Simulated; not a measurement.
# InWS3: from a guess to a relaxed structure, part 3 of 3

Aim: relax a trial structure of InWS3 and see where it ends.

DFT PBE, scalar-relativistic, plane waves, PAW. Earlier steps stand in the parts before.

## 5. Variant: pseudopotentials.kind nc, pseudopotentials.accuracy standard, dr2_threshold 1.0e-08

Contents of input.yaml:

```yaml
crystal:
  lattice:
    - [6.9098380892, 0.0, 0.0]
    - [-3.4549190446, 5.9840953213, 0.0]
    - [0.0, 0.0, 5.5904697477]
  atoms:
    - { symbol: In, position: [0.3333333333, 0.6666666667, 0.75] }
    - { symbol: In, position: [0.6666666667, 0.3333333333, 0.25] }
    - { symbol: W, position: [0.0, 0.0, 0.0] }
    - { symbol: W, position: [0.0, 0.0, 0.5] }
    - { symbol: S, position: [0.1656479166, 0.8343520834, 0.25] }
    - { symbol: S, position: [0.8343520834, 0.6687041667, 0.75] }
    - { symbol: S, position: [0.3312958333, 0.1656479166, 0.75] }
    - { symbol: S, position: [0.8343520834, 0.1656479166, 0.75] }
    - { symbol: S, position: [0.6687041667, 0.8343520834, 0.25] }
    - { symbol: S, position: [0.1656479166, 0.3312958333, 0.25] }
basis:
  ecutwfc: 420
kpoints:
  mp_grid: { grid: [6, 6, 8] }
hamiltonian:
  xc: pbe
  pseudopotentials: { kind: nc, accuracy: standard }
scf:
  occupations: { method: gaussian, width: 0.1 }
  convergence: { dr2_threshold: 1.0e-08 }
output:
  forces: true
  eigenvalues: true
  stress: true
```

The run is started by

```sh
$ dft run input.yaml --threads 1 --pin off --max-ram 2560MiB --backend cpu --events-out ev --progress --plain --runs-dir out
```

The log of the run, shortened:

```text
Warning: basis.ecutwfc = 420 eV is below the records' recommended 1006.821291 eV, and the density's cutoff is lower with it unless basis.ecutrho_ratio is high enough to keep the records' density cutoff: compare with a run at a higher cutoff
Warning: output.stress: scf.convergence.dr2_threshold = 1e-8 eV is looser than the 1e-9 eV advised for a printed stress (1e-10 eV for each atom of the cell: 10). What an SCF threshold leaves in a stress goes as its square root, and in the free energy as the threshold itself, and one [...]
Warning: RAYON_NUM_THREADS=1 ignored (pool sized by the plan → 1); use --threads N
[...]
Pseudopotentials: kind: nc
[...]
Fermi energy:    8.235360 eV
[...]
--- Forces (eV/Å), atoms counted from 1 ---
  atom   1  In     0.00000000     0.00000000     0.00000000
  atom   2  In    -0.00000000    -0.00000000     0.00000000
  atom   3  W      0.00000000     0.00000000     0.00000000
  atom   4  W      0.00000000     0.00000000    -0.00000000
  atom   5  S      0.06811664    -0.03932716     0.00000000
  atom   6  S      0.00000000    -0.07865432     0.00000000
  atom   7  S      0.06811664     0.03932716     0.00000000
  atom   8  S     -0.06811664     0.03932716     0.00000000
[...]
--- Stress (GPa, compression-positive) ---
       -0.071111       0.000000       0.000000
        0.000000      -0.071111       0.000000
        0.000000       0.000000       0.033699
  P = ⅓ Tr σ = -0.0362 GPa (-0.362 kbar)
--- Band table (eV; the first three rows and the last of 35) ---
[...]
```

Run time: 62 s. Hardware: 1 thread of Intel Xeon at 2.50GHz (Skylake/Cascade Lake), shared host; peak memory 0.57 GiB.

```
    run     ending   energy change  pressure (GPa)  gap (eV)  force (eV/Å)  cycles     time
 step 4  converged               -             0.0      0.00          0.00       -  4.3 min
variant  converged  not comparable             0.0      0.00          0.08      11     62 s
```

Total energies don't compare across a change of potentials; the largest force goes from 0.00 to 0.08 eV/Å. The cutoff is far under what these potentials recommend, so these values carry a basis error that can be large.

## 6. Results

This closing draws on all 3 parts. Changes of volume or cell count from the first structure of part 1.

| quantity | value |
| --- | --- |
| symmetry at the end (tolerance 0.05 Å) | space group P6_3/mmc (No. 194) |
| conventional cell | a = 6.910 Å, b = 6.910 Å, c = 5.590 Å, α = 90.00°, β = 90.00°, γ = 120.00° |
| volume | 23.12 Å³/atom |
| energy over the elements | -0.33 eV/atom |
| gap on the mesh | none (metal) |

**Reading.** The space group P6_3/mmc (No. 194) is kept, and the volume per atom shrinks by 11.6 % from the first guess. It lies below the elements, which doesn't yet make it stable: competing phases were not computed in this session. No finished test with a distortion of lower symmetry is shown, so the end may be a saddle point. Spin-orbit coupling is left out for W. Other magnetic orders were not searched.
